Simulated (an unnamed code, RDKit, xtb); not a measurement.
# C6H7NOS: ranking a sample of isomers

A sample of isomers of C6H7NOS is drawn. Aim: find which of them has the lowest free energy at 298.15 K, then its properties. The sample is small against all isomers, and the most stable one of this formula need not be in it.

The funnel: GFN2-xTB relaxations, single points with a density functional, relaxations at PBE-D3(BJ)/def2-SVP, harmonic vibrations (at GFN2-xTB), and a last energy at a higher level. All values are calculated.

### Step 1. Candidates

Isomers were taken from a list of plausible structures; this is a sample, not all of them. That gives 14 candidates.

```
label                      SMILES     spin
 c032              CC(=S)Nc1ccco1  singlet
 c148  C[C@@H](C=O)[C@@]1(C#N)CS1  singlet
 c185              N=Cc1ccc(CO)s1  singlet
 c189          C=C1CC=C(C(N)=S)O1  singlet
 c264       CC(=S)[C@H](C=N)C=C=O  singlet
 c266      C=C/C(C#N)=C\[S@](C)=O  singlet
 c269      CO[C@@H]1SC=C[C@H]1C#N  singlet
 c274      C=C/C(C#N)=C/[S@](C)=O  singlet
 c436         N#C[C@@H]1OCC12CSC2  singlet
 c445    N#C[C@@H]1CC=C[S@](=O)C1  singlet
 c448   N#C[C@@H]1CC=C[S@@](=O)C1  singlet
 c475              NCc1cc(=S)cco1  singlet
 c556             COCSC1=C(C#N)C1  singlet
 c871              CSc1ccc(C=N)o1  singlet
```

Candidates are built by distance geometry, with a force field where one applies, in up to four conformers (letters a to d).

### Step 2. Cheap relaxation of all starts

All 38 starts are relaxed the same way. One of them, c185d (taken from a list of plausible isomers, embedded by distance geometry and MMFF94), in full:

start.xyz

```xyz
16
c185d
C      1.151373     1.484117    -0.155763
C      0.392086     0.614752    -1.029193
C     -0.291650     0.984713    -2.159635
C     -0.946778    -0.128517    -2.747910
C     -0.784218    -1.259504    -2.090044
C     -1.290934    -2.634115    -2.413345
N      1.708831     1.078828     0.956356
O     -2.507067    -2.837872    -1.684545
S      0.200065    -1.050621    -0.693740
H      1.558131     0.060460     1.034981
H      1.225653     2.529630    -0.398904
H     -0.288617     1.981834    -2.541267
H     -1.527731    -0.054763    -3.722922
H     -1.505491    -2.774389    -3.452215
H     -0.594778    -3.428890    -2.113935
H     -3.033618    -2.002253    -1.758929
```

The run is started by

```bash
$ xtb start.xyz --gfn 2 --opt
```

Standard output, shortened:

```text
* xtb version 6.7.1
[...]
          :  # basis functions                  49          :
[...]
          :  # electrons                        48          :
[...]
          :  Hamiltonian                  GFN2-xTB          :
[...]
          :  net charge                          0          :
          :  unpaired electrons                  0          :
[...]
   *** convergence criteria satisfied after 12 iterations ***
[...]
   *** GEOMETRY OPTIMIZATION CONVERGED AFTER 10 ITERATIONS ***
[...]
   *** convergence criteria satisfied after 3 iterations ***
[...]
         ::                     SUMMARY                     ::
         :::::::::::::::::::::::::::::::::::::::::::::::::::::
         :: total energy             -26.593890055578 Eh    ::
         :: gradient norm              0.000879721013 Eh/a0 ::
         :: HOMO-LUMO gap              2.512706386269 eV    ::
         ::.................................................::
         :: SCC energy               -26.939928149332 Eh    ::
         :: -> isotropic ES            0.033910716602 Eh    ::
         :: -> anisotropic ES          0.003295640286 Eh    ::
         :: -> anisotropic XC          0.014687722861 Eh    ::
         :: -> dispersion             -0.013643960035 Eh    ::
         :: repulsion energy           0.346038093754 Eh    ::
         :: add. restraining           0.000000000000 Eh    ::
         :: total charge               0.000000000000 e     ::
         :::::::::::::::::::::::::::::::::::::::::::::::::::::
[...]
        24        2.0000           -0.3817116             -10.3869 (HOMO)
        25                         -0.2893713              -7.8742 (LUMO)
[...]
     #   Z          covCN         q      C6AA      α(0)
     1   6          2.844     0.082    26.160     8.382
     2   6          2.988    -0.000    28.028     8.684
     3   6          3.103    -0.044    28.955     8.817
     4   6          3.108    -0.053    29.165     8.848
     5   6          2.986     0.002    27.973     8.676
     6   6          3.698     0.081    19.382     6.297
     7   7          1.773    -0.305    28.711     7.935
     8   8          1.655    -0.431    21.451     6.252
     9  16          2.338     0.007   140.778    19.970
    10   1          0.860     0.148     1.418     1.865
    11   1          0.925     0.049     2.338     2.391
    12   1          0.926     0.044     2.397     2.421
    13   1          0.926     0.038     2.469     2.457
    14   1          0.923     0.029     2.598     2.520
[...]
molecular dipole:
                 x           y           z       tot (Debye)
 q only:       -0.318       0.103      -0.763
   full:       -0.708       0.150      -1.380       3.961
molecular quadrupole (traceless):
[...]
          | TOTAL ENERGY              -26.593890055578 Eh   |
          | GRADIENT NORM               0.000879721013 Eh/α |
          | HOMO-LUMO GAP               2.512706386269 eV   |
           -------------------------------------------------
[...]
```

### Step 3. Distinct minima at GFN2-xTB

38 of the 38 relaxations converged. 38 distinct structures remain, the lowest 22 here:

```
label  start                SMILES after     spin  energy (kcal/mol)
c032a  drawn              CC(=S)Nc1ccco1  singlet                0.0
c032b  drawn              CC(=S)Nc1ccco1  singlet                0.1
c032c  drawn              CC(=S)Nc1ccco1  singlet                0.7
c032d  drawn              CC(=S)Nc1ccco1  singlet                4.0
c189a  drawn          C=C1CC=C(C(N)=S)O1  singlet               18.1
c475b  drawn              NCc1cc(=S)cco1  singlet               22.8
c475a  drawn              NCc1cc(=S)cco1  singlet               23.1
c871c  drawn              CSc1ccc(C=N)o1  singlet               23.1
c189b  drawn          C=C1CC=C(C(N)=S)O1  singlet               23.5
c871a  drawn              CSc1ccc(C=N)o1  singlet               23.6
c871d  drawn              CSc1ccc(C=N)o1  singlet               24.0
c871b  drawn              CSc1ccc(C=N)o1  singlet               24.5
c185d  drawn              N=Cc1ccc(CO)s1  singlet               30.2
c185c  drawn              N=Cc1ccc(CO)s1  singlet               30.4
c185a  drawn              N=Cc1ccc(CO)s1  singlet               31.1
c185b  drawn              N=Cc1ccc(CO)s1  singlet               31.3
c269a  drawn      CO[C@@H]1SC=C[C@H]1C#N  singlet               36.4
c436a  drawn         N#C[C@@H]1OCC12CSC2  singlet               47.2
c148a  drawn  C[C@@H](C=O)[C@@]1(C#N)CS1  singlet               47.3
c148d  drawn  C[C@@H](C=O)[C@@]1(C#N)CS1  singlet               47.4
c448a  drawn   N#C[C@@H]1CC=C[S@@](=O)C1  singlet               47.4
c148c  drawn  C[C@@H](C=O)[C@@]1(C#N)CS1  singlet               47.7
```

### Step 4. Single points on the low minima

A choice of the minima (the low ones first, few conformers of a pattern, up to a cap) and the lowest that fell apart get a single point at r2SCAN-D4/def2-SVP on the tight-binding geometry, and one at HF/STO-3G for comparison. The lowest singlets are also tried as triplets at the same geometry (label ending in t). Within 30 kcal/mol but not screened, among others: c032c, c032d, c871d, c871b. The first, c032a:

input.yaml

```yaml
crystal:
  periodic: [false, false, false]
  atoms:
    - {symbol: C, position_ang: [-0.141768, 1.588147, -2.334883]}
    - {symbol: C, position_ang: [-0.492179, 0.145871, -2.450876]}
    - {symbol: C, position_ang: [0.089421, -0.414386, -0.093245]}
    - {symbol: C, position_ang: [0.536404, 0.679480, 0.599506]}
    - {symbol: C, position_ang: [0.818149, 0.214450, 1.909450]}
    - {symbol: C, position_ang: [0.526466, -1.110395, 1.920347]}
    - {symbol: N, position_ang: [-0.343244, -0.662274, -1.377334]}
    - {symbol: O, position_ang: [0.082551, -1.503474, 0.706328]}
    - {symbol: S, position_ang: [-1.056813, -0.509553, -3.846086]}
    - {symbol: H, position_ang: [0.906650, 1.702254, -2.060975]}
    - {symbol: H, position_ang: [-0.315251, 2.075658, -3.289990]}
    - {symbol: H, position_ang: [-0.756165, 2.066496, -1.573108]}
    - {symbol: H, position_ang: [-0.603278, -1.630982, -1.536078]}
    - {symbol: H, position_ang: [0.657793, 1.682730, 0.255408]}
    - {symbol: H, position_ang: [1.188367, 0.802109, 2.723643]}
    - {symbol: H, position_ang: [0.584481, -1.859256, 2.683244]}
basis:
  gaussian: {orbitals: def2-SVP}
hamiltonian: {xc: {name: r2SCAN}, dispersion: d4}
scf: {lower_state_search: off}
```

The run is started by

```bash
$ dft run input.yaml --threads 4 --pin off --max-ram 7830MiB --events-out events.jsonl --progress --plain --runs-dir runs
```

Standard output, shortened:

```text
Warning: RAYON_NUM_THREADS=4 ignored (pool sized by the plan → 4); use --threads N
Functional definition: r2SCAN
  name "r2SCAN"
[...]
1874 factors; their error is unknown
[...]
mean field -20690.92853642 eV, -760.3775988983 hartree, gradient 4.8e-6 eV, S^2 0.000000; 0 other end points of the search recorded, 0 dependent functions left out
reference -20690.92854700 eV, -760.3775992871 hartree; 37, 37 occupied and 128, 128 virtual orbitals, 1874 factors
Total energy: -20691.05271613 eV, -760.3821624187 hartree
Checks for a lower state left out: stability, starts, cluster_reference, orbital_swaps, neighbouring_geometries, increment
```

It took 3 s on 4 threads of Arm Neoverse V1, shared host; peak memory 0.24 GiB.

Relative energies in kcal/mol, each column from its lowest structure that stays in one piece:

```
 label              SMILES     spin  GFN2-xTB  HF/STO-3G  r2SCAN-D4/def2-SVP
 c032a      CC(=S)Nc1ccco1  singlet       0.0        9.1                 0.0
 c032b      CC(=S)Nc1ccco1  singlet       0.1        9.1                 0.8
 c189a  C=C1CC=C(C(N)=S)O1  singlet      18.1       21.9                 8.7
 c475a      NCc1cc(=S)cco1  singlet      23.1       20.0                11.5
 c475b      NCc1cc(=S)cco1  singlet      22.8       20.9                11.9
 c189b  C=C1CC=C(C(N)=S)O1  singlet      23.5       26.0                14.3
 c871a      CSc1ccc(C=N)o1  singlet      23.6        0.0                15.4
 c871c      CSc1ccc(C=N)o1  singlet      23.1        1.0                17.1
c189at  C=C1CC=C(C(N)=S)O1  triplet         –          –                62.0
c032at      CC(=S)Nc1ccco1  triplet         –          –                63.0
```

### Step 5. Refinement at PBE-D3(BJ)/def2-SVP

4 candidates are relaxed at PBE-D3(BJ)/def2-SVP (chosen among the lowest in one piece, one conformer a pattern). The first, c032a:

input.yaml, as its differences from that of step 4:

```diff
@@ -1 +1,4 @@
+basis:
+  gaussian:
+    orbitals: def2-SVP
 crystal:
@@ -9,3 +12,3 @@
     - {symbol: C, position_ang: [0.526466, -1.110395, 1.920347]}
-    - {symbol: N, position_ang: [-0.343244, -0.662274, -1.377334]}
+    - {symbol: "N", position_ang: [-0.343244, -0.662274, -1.377334]}
     - {symbol: O, position_ang: [0.082551, -1.503474, 0.706328]}
@@ -19,5 +22,8 @@
     - {symbol: H, position_ang: [0.584481, -1.859256, 2.683244]}
-basis:
-  gaussian: {orbitals: def2-SVP}
-hamiltonian: {xc: {name: r2SCAN}, dispersion: d4}
-scf: {lower_state_search: off}
+hamiltonian:
+  xc: {name: PBE}
+  dispersion: d3bj
+scf:
+  lower_state_search: off
+relax:
+  f_tol: 0.006
```

The run is started by

```bash
$ dft run input.yaml --threads 4 --pin off --max-ram 7830MiB --events-out events.jsonl --progress --plain --runs-dir runs
```

Standard output, shortened:

```text
Warning: RAYON_NUM_THREADS=4 ignored (pool sized by the plan → 4); use --threads N
[...]
Functional definition: PBE
  name "PBE"
[...]
1874 factors; their error is unknown
[...]
mean field -20680.71670397 eV, -760.0023209776 hartree, gradient 6.6e-6 eV, S^2 0.000000; 0 other end points of the search recorded, 0 dependent functions left out
[...]
reference -20680.71674109 eV, -760.0023223417 hartree; 37, 37 occupied and 128, 128 virtual orbitals, 1874 factors
relax step   1: F+E_penalty+E_count = -20681.16780324 eV  Δ(F+E_penalty+E_count) = +0.000e0 eV  max|allowed force component| = 9.612e-1 eV/Å  Δτ_max = 0.0000 Å  (22 SCF iters, accepted)
[...]
relax step   6: F+E_penalty+E_count = -20681.30171563 eV  Δ(F+E_penalty+E_count) = -3.288e-5 eV  max|allowed force component| = 7.261e-3 eV/Å  Δτ_max = 0.0015 Å  (24 SCF iters, accepted)
[...]
Atom 7 at     0.080861    -1.502681     0.703221 Å, force     0.000217     0.000165    -0.000750 eV/Å
Atom 8 at    -1.072080    -0.529419    -3.906465 Å, force     0.000917    -0.000036    -0.000090 eV/Å
Atom 9 at     0.922630     1.694766    -2.046080 Å, force     0.000467     0.000255    -0.000125 eV/Å
Atom 10 at    -0.315676     2.098405    -3.294473 Å, force    -0.000051     0.000068    -0.000067 eV/Å
Atom 11 at    -0.756054     2.061599    -1.545240 Å, force     0.000022    -0.000243     0.000213 eV/Å
Atom 12 at    -0.614920    -1.651548    -1.546369 Å, force    -0.000131    -0.000234    -0.000605 eV/Å
Atom 13 at     0.660814     1.726920     0.240555 Å, force    -0.000035     0.000127    -0.000197 eV/Å
Atom 14 at     1.206182     0.816926     2.769365 Å, force     0.000064     0.000074     0.000145 eV/Å
Atom 15 at     0.581284    -1.902281     2.695352 Å, force    -0.000229    -0.000581    -0.000354 eV/Å
Dipole moment:     0.260155     0.190709     0.734233 e Å
Checks for a lower state left out: stability, starts, cluster_reference, orbital_swaps, neighbouring_geometries, increment
```

Wall time 13 s (4 threads of Arm Neoverse V1, shared host); peak memory 0.24 GiB.

Energy change by step (eV): 0.0000, -0.1192, -0.1333, -0.1337, -0.1339, -0.1339, -0.1339.

After the run. Bond lengths: C1–C2 1.504 Å, C3–C4 1.386 Å, C4–C5 1.437 Å, C5–C6 1.371 Å, C2–N7 1.373 Å, C3–N7 1.385 Å, C3–O8 1.364 Å, C6–O8 1.373 Å, C2–S9 1.663 Å, C1–H10 1.111 Å, C1–H11 1.102 Å, C1–H12 1.111 Å, N7–H13 1.027 Å, C4–H14 1.091 Å, C5–H15 1.095 Å, C6–H16 1.093 Å. Some angles: C1–C2–N7 117.1°, C1–C2–S9 123.3°, N7–C2–S9 119.6°, C3–C4–C5 105.5°, C4–C3–N7 137.1°, C4–C3–O8 110.4°, N7–C3–O8 112.6°, C4–C5–C6 106.9°, C5–C6–O8 109.9°, C2–N7–C3 131.8°.

### Step 6. After refinement

```
label     spin  r2SCAN-D4/def2-SVP (kcal/mol)  PBE-D3(BJ)/def2-SVP, relaxed (kcal/mol)  time
c032a  singlet                            0.0                                      0.0  13 s
c189a  singlet                            8.7                                      9.2  11 s
c475a  singlet                           11.5                                     12.7  26 s
c871a  singlet                           15.4                                     15.0  13 s
```

c032a: Bond lengths: C1–C2 1.504 Å, C3–C4 1.386 Å, C4–C5 1.437 Å, C5–C6 1.371 Å, C2–N7 1.373 Å, C3–N7 1.385 Å, C3–O8 1.364 Å, C6–O8 1.373 Å, C2–S9 1.663 Å, C1–H10 1.111 Å, C1–H11 1.102 Å, C1–H12 1.111 Å, N7–H13 1.027 Å, C4–H14 1.091 Å, C5–H15 1.095 Å, C6–H16 1.093 Å. Some angles: C1–C2–N7 117.1°, C1–C2–S9 123.3°, N7–C2–S9 119.6°, C3–C4–C5 105.5°, C4–C3–N7 137.1°, C4–C3–O8 110.4°, N7–C3–O8 112.6°, C4–C5–C6 106.9°, C5–C6–O8 109.9°, C2–N7–C3 131.8°.

c189a: Bond lengths: C1–C2 1.343 Å, C2–C3 1.522 Å, C3–C4 1.502 Å, C4–C5 1.353 Å, C5–C6 1.474 Å, C6–N7 1.354 Å, C2–O8 1.393 Å, C5–O8 1.393 Å, C6–S9 1.667 Å, C1–H10 1.098 Å, C1–H11 1.097 Å, C3–H12 1.113 Å, C3–H13 1.113 Å, C4–H14 1.095 Å, N7–H15 1.020 Å, N7–H16 1.022 Å. Some angles: C1–C2–C3 130.4°, C1–C2–O8 121.0°, C3–C2–O8 108.5°, C2–C3–C4 102.2°, C3–C4–C5 108.3°, C4–C5–C6 131.1°, C4–C5–O8 112.8°, C6–C5–O8 116.1°, C5–C6–N7 113.9°, C5–C6–S9 122.3°.

c475a: Bond lengths: C1–C2 1.500 Å, C2–C3 1.366 Å, C3–C4 1.452 Å, C4–C5 1.454 Å, C5–C6 1.360 Å, C1–N7 1.461 Å, C2–O8 1.370 Å, C6–O8 1.360 Å, C4–S9 1.669 Å, N7–H10 1.027 Å, N7–H11 1.028 Å, C1–H12 1.124 Å, C1–H13 1.108 Å, C3–H14 1.099 Å, C5–H15 1.099 Å, C6–H16 1.099 Å. Some angles: C1–C2–C3 127.2°, C1–C2–O8 111.4°, C3–C2–O8 121.4°, C2–C1–N7 110.9°, C2–C3–C4 122.3°, C3–C4–C5 113.3°, C3–C4–S9 123.4°, C5–C4–S9 123.3°, C4–C5–C6 121.1°, C5–C6–O8 123.1°.

c871a: Bond lengths: C2–C3 1.389 Å, C3–C4 1.425 Å, C4–C5 1.386 Å, C5–C6 1.449 Å, C6–N7 1.291 Å, C2–O8 1.359 Å, C5–O8 1.386 Å, C1–S9 1.820 Å, C2–S9 1.750 Å, C1–H10 1.106 Å, C1–H11 1.106 Å, C1–H12 1.106 Å, C3–H13 1.095 Å, C4–H14 1.096 Å, C6–H15 1.112 Å, N7–H16 1.038 Å. Some angles: C2–C3–C4 105.7°, C3–C2–O8 110.6°, C3–C2–S9 130.4°, O8–C2–S9 119.1°, C3–C4–C5 107.4°, C4–C5–C6 133.2°, C4–C5–O8 108.8°, C6–C5–O8 118.0°, C5–C6–N7 128.4°, C2–O8–C5 107.6°.

### Step 7. Harmonic analysis of the finalists

The lowest few in one piece go on as finalists (c871a drops out). In this search the thermal terms come from GFN2-xTB at its own nearest minimum. The first, c032a:

start.xyz

```xyz
16
c032a
C     -0.143432     1.579975    -2.337194
C     -0.505609     0.128039    -2.487788
C      0.088477    -0.399142    -0.099106
C      0.541546     0.705385     0.604628
C      0.826575     0.225882     1.928802
C      0.532743    -1.113513     1.939677
N     -0.351757    -0.672440    -1.383532
O      0.080861    -1.502681     0.703221
S     -1.072080    -0.529419    -3.906465
H      0.922630     1.694766    -2.046080
H     -0.315676     2.098405    -3.294473
H     -0.756054     2.061599    -1.545240
H     -0.614920    -1.651548    -1.546369
H      0.660814     1.726920     0.240555
H      1.206182     0.816926     2.769365
H      0.581284    -1.902281     2.695352
```

The run is started by

```bash
$ xtb start.xyz --gfn 2 --ohess tight
```

Standard output, shortened:

```text
* xtb version 6.7.1
[...]
          :  # basis functions                  49          :
[...]
          :  # electrons                        48          :
[...]
          :  Hamiltonian                  GFN2-xTB          :
[...]
          :  net charge                          0          :
          :  unpaired electrons                  0          :
[...]
   *** convergence criteria satisfied after 13 iterations ***
[...]
   *** GEOMETRY OPTIMIZATION CONVERGED AFTER 6 ITERATIONS ***
[...]
   *** convergence criteria satisfied after 3 iterations ***
[...]
         ::                     SUMMARY                     ::
         :::::::::::::::::::::::::::::::::::::::::::::::::::::
         :: total energy             -26.641960256259 Eh    ::
         :: gradient norm              0.000139560517 Eh/a0 ::
         :: HOMO-LUMO gap              2.002291324471 eV    ::
         ::.................................................::
         :: SCC energy               -26.986436001462 Eh    ::
         :: -> isotropic ES            0.024408794566 Eh    ::
         :: -> anisotropic ES          0.000617157461 Eh    ::
         :: -> anisotropic XC          0.010980983885 Eh    ::
         :: -> dispersion             -0.012939549443 Eh    ::
         :: repulsion energy           0.344475745203 Eh    ::
         :: add. restraining           0.000000000000 Eh    ::
         :: total charge              -0.000000000000 e     ::
         :::::::::::::::::::::::::::::::::::::::::::::::::::::
[...]
        24        2.0000           -0.3503102              -9.5324 (HOMO)
        25                         -0.2767271              -7.5301 (LUMO)
[...]
molecular dipole:
                 x           y           z       tot (Debye)
 q only:        0.548       0.506       1.472
   full:        0.620       0.495       1.723       4.822
molecular quadrupole (traceless):
[...]
          | TOTAL ENERGY              -26.641960256261 Eh   |
          | TOTAL ENTHALPY            -26.513105691342 Eh   |
          | TOTAL FREE ENERGY         -26.556806547142 Eh   |
          | GRADIENT NORM               0.000139813619 Eh/α |
[...]
```

### Step 8. Thermal terms of the finalists

As xtb prints them, at 298.15 K, with its own treatment of low modes:

```
label              SMILES     spin  lowest mode (cm⁻¹)  zero-point (kcal/mol)  G − E (kcal/mol)
c032a      CC(=S)Nc1ccco1  singlet                  35                   74.8              53.4
c189a  C=C1CC=C(C(N)=S)O1  singlet                  54                   73.7              52.3
c475a      NCc1cc(=S)cco1  singlet                  30                   74.8              53.4
```

### Step 9. Last filter: a higher level

Each finalist gets a single point at CCSD(T)/def2-SVP + MP2/def2-TZVPP - MP2/def2-SVP.

c032a, CCSD(T)/def2-SVP:

input.yaml

```yaml
crystal:
  periodic: [false, false, false]
  atoms:
    - {symbol: C, position_ang: [-0.143432, 1.579975, -2.337194]}
    - {symbol: C, position_ang: [-0.505609, 0.128039, -2.487788]}
    - {symbol: C, position_ang: [0.088477, -0.399142, -0.099106]}
    - {symbol: C, position_ang: [0.541546, 0.705385, 0.604628]}
    - {symbol: C, position_ang: [0.826575, 0.225882, 1.928802]}
    - {symbol: C, position_ang: [0.532743, -1.113513, 1.939677]}
    - {symbol: N, position_ang: [-0.351757, -0.672440, -1.383532]}
    - {symbol: O, position_ang: [0.080861, -1.502681, 0.703221]}
    - {symbol: S, position_ang: [-1.072080, -0.529419, -3.906465]}
    - {symbol: H, position_ang: [0.922630, 1.694766, -2.046080]}
    - {symbol: H, position_ang: [-0.315676, 2.098405, -3.294473]}
    - {symbol: H, position_ang: [-0.756054, 2.061599, -1.545240]}
    - {symbol: H, position_ang: [-0.614920, -1.651548, -1.546369]}
    - {symbol: H, position_ang: [0.660814, 1.726920, 0.240555]}
    - {symbol: H, position_ang: [1.206182, 0.816926, 2.769365]}
    - {symbol: H, position_ang: [0.581284, -1.902281, 2.695352]}
basis:
  gaussian:
    orbitals: def2-SVP
correlation:
  method: ccsd_t
  frozen_orbitals: {H: 0, S: 5, O: 1, C: 1, "N": 1}
```

The run is started by

```bash
$ dft run input.yaml --threads 4 --pin off --max-ram 7830MiB --events-out events.jsonl --progress --plain --runs-dir runs
```

Standard output, shortened:

```text
Warning: RAYON_NUM_THREADS=4 ignored (pool sized by the plan → 4); use --threads N
Functional definition: HF
  name "HF"
[...]
1676 factors; integrals over basis functions are off by at most 1.2e-3 eV
[...]
mean field -20617.78100418 eV, -757.6894766697 hartree, gradient 3.2e-6 eV, S^2 0.000000; 1 other end points of the search recorded, 0 dependent functions left out; unrestricted orbitals would lower it
13 core orbitals not correlated: weight in the atoms' cores, before any rotation towards them, 1.000 or more for the frozen orbitals, at most 0.000 for the correlated occupied ones
reference -20617.78100418 eV, -757.6894766697 hartree; 24, 24 occupied and 128, 128 virtual orbitals, 1676 factors
second order -34.54451219 eV of doubles, -0.00000000 eV of singles
cycle   1  -34.79774489 eV  change   -2.5e-1 eV  update   1.6e-1
[...]
cycle  11  -36.03849246 eV  change    5.4e-5 eV  update   3.0e-5
perturbative correction -1.47379042 eV, -0.0541607990 hartree
Total energy: -20655.29328706 eV, -759.0680276389 hartree
```

It took 81 s on 4 threads of Arm Neoverse V1, shared host; peak memory 1.9 GiB.

(Part 1 of 2 ends here.)
